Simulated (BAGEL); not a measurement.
# ROHF/cc-pVTZ (density fitting with qzvpp-jkfit) run of HSe (SMILES [SeH])

Aim: the energy change on altering one bond length of HSe at ROHF/cc-pVTZ (density fitting with qzvpp-jkfit), from 2 runs. 

Program for the calculation: BAGEL 1.2.2.

10 further runs of the same task are left out: 2 that didn't finish, 8 set aside as unsound or not needed.

### 1 The structure to begin with

HSe has 2 atoms, charge 0, and is taken as a doublet. As SMILES, `[SeH]`. The shape is that of a PBE0-D4/def2-TZVP optimisation.

Bond lengths: Se1–H2 1.471 Å.

### 2 The energy at ROHF/cc-pVTZ (density fitting with qzvpp-jkfit)

Contents of input.json:

```json
{ "bagel": [

{
  "title": "molecule",
  "basis": "cc-pvtz.json",
  "df_basis": "qzvpp-jkfit",
  "angstrom": true,
  "geometry": [
    { "atom": "Se", "xyz": [   -0.624700,    0.225700,   -0.315900 ] },
    { "atom": "H", "xyz": [    0.624700,   -0.225700,    0.315900 ] }
  ]
},
{
  "title": "rohf",
  "nopen": 1
},
{
  "title": "print",
  "file": "orbitals.molden",
  "orbitals": true
}

]}
```

The basis set cc-pVTZ is read from a file made from the Basis Set Exchange's data (not shown).

Started as:

```
$ BAGEL_NUM_THREADS=1 BAGEL input.json > input.out
```

Log:

```text
* using 1 threads per process

  ===============================================================
  ===============================================================

  *** Geometry ***

  { "atom" : "Se", "xyz" : [     -1.180512,      0.426511,     -0.596964 ] },
  { "atom" : "H", "xyz" : [      1.180512,     -0.426511,      0.596964 ] },

  Number of auxiliary basis functions:      284

  Since a DF basis is specified, we compute 2- and 3-index integrals:
    o Being stored without compression. Storage requirement is 0.007 GB

  Number of basis functions:       57
  Number of electrons      :       35

    * METHOD: MOLECULE                             0.07

  *** Open-shell HF ***

  === Nuclear Repulsion ===
    12.2308907978

      * DIIS with orbital gradients will be used.

  === ROHF iteration (cc-pvtz.json) ===
      0      -2400.43800762          0.01263530           0.03
      1      -2400.44859709          0.00396360           0.03
      2      -2400.44969269          0.00156329           0.03
      3      -2400.44985960          0.00058586           0.03
      4      -2400.44988386          0.00007769           0.03
      5      -2400.44988482          0.00001533           0.03
      6      -2400.44988496          0.00000374           0.03
      7      -2400.44988499          0.00000111           0.03
      8      -2400.44988499          0.00000013           0.03
      9      -2400.44988499          0.00000004           0.03
     10      -2400.44988499          0.00000001           0.03
     11      -2400.44988499          0.00000000           0.03
    * SCF iteration converged.

    * S^2 (ROHF) is 0.7500

    * Permanent dipole moment:
           (   -0.220361,     0.079615,    -0.111433) a.u.

    * METHOD: ROHF                                 0.51

    * METHOD: PRINT                                0.01

  ===============================================================
```

Wall time 0.74 s (1 thread of Arm Neoverse V2, shared host).

### 3 The distorted shape at the same level

Contents of input.json:

```json
{ "bagel": [

{
  "title": "molecule",
  "basis": "cc-pvtz.json",
  "df_basis": "qzvpp-jkfit",
  "angstrom": true,
  "geometry": [
    { "atom": "Se", "xyz": [      -0.812122,       0.293414,      -0.410676 ] },
    { "atom": "H", "xyz": [       0.624700,      -0.225700,       0.315900 ] }
  ]
},

{ "title": "rohf", "nopen": 1 },

{ "title": "print", "file": "orbitals.molden", "orbitals": true }

]}
```

The basis set cc-pVTZ is read from a file made from the Basis Set Exchange's data (not shown).

Started as:

```
$ BAGEL_NUM_THREADS=1 BAGEL input.json > input.out
```

Log:

```text
* using 1 threads per process

  ===============================================================
  ===============================================================

  *** Geometry ***

  { "atom" : "Se", "xyz" : [     -1.534688,      0.554472,     -0.776065 ] },
  { "atom" : "H", "xyz" : [      1.180512,     -0.426511,      0.596964 ] },

  Number of auxiliary basis functions:      284

  Since a DF basis is specified, we compute 2- and 3-index integrals:
    o Being stored without compression. Storage requirement is 0.007 GB

  Number of basis functions:       57
  Number of electrons      :       35

    * METHOD: MOLECULE                             0.07

  *** Open-shell HF ***

  === Nuclear Repulsion ===
    10.6354692212

      * DIIS with orbital gradients will be used.

  === ROHF iteration (cc-pvtz.json) ===
      0      -2400.42069432          0.01219266           0.03
      1      -2400.43147108          0.00372034           0.03
      2      -2400.43262344          0.00161916           0.03
      3      -2400.43279848          0.00059631           0.03
      4      -2400.43283234          0.00007902           0.03
      5      -2400.43283350          0.00002463           0.03
      6      -2400.43283365          0.00000376           0.03
      7      -2400.43283374          0.00000100           0.03
      8      -2400.43283374          0.00000012           0.03
      9      -2400.43283374          0.00000003           0.03
     10      -2400.43283374          0.00000001           0.03
     11      -2400.43283374          0.00000000           0.03
    * SCF iteration converged.

    * S^2 (ROHF) is 0.7500

    * Permanent dipole moment:
           (   -0.169113,     0.061099,    -0.085517) a.u.

    * METHOD: ROHF                                 0.51

    * METHOD: PRINT                                0.01

  ===============================================================
```

It took 0.74 s on 1 thread of Arm Neoverse V2, shared host.

### 4 Results

Level: ROHF/cc-pVTZ (density fitting with qzvpp-jkfit).

| quantity | value |
| --- | --- |
| first shape: total energy | -2400.44988 Eh |
| first shape: dipole moment | 0.66 D |
| first shape: ⟨S²⟩ | 0.750 |
| distorted shape: total energy | -2400.43283 Eh |
| distorted shape: dipole moment | 0.51 D |
| distorted shape: ⟨S²⟩ | 0.750 |
| energy change with the Se1–H2 bond stretched from 1.471 to 1.692 Å | 0.464 eV |

In words: With the Se1–H2 bond stretched from 1.471 to 1.692 Å the energy rises by 0.46 eV (10.7 kcal/mol). The first shape isn't relaxed at this level, so the change isn't measured from a minimum.
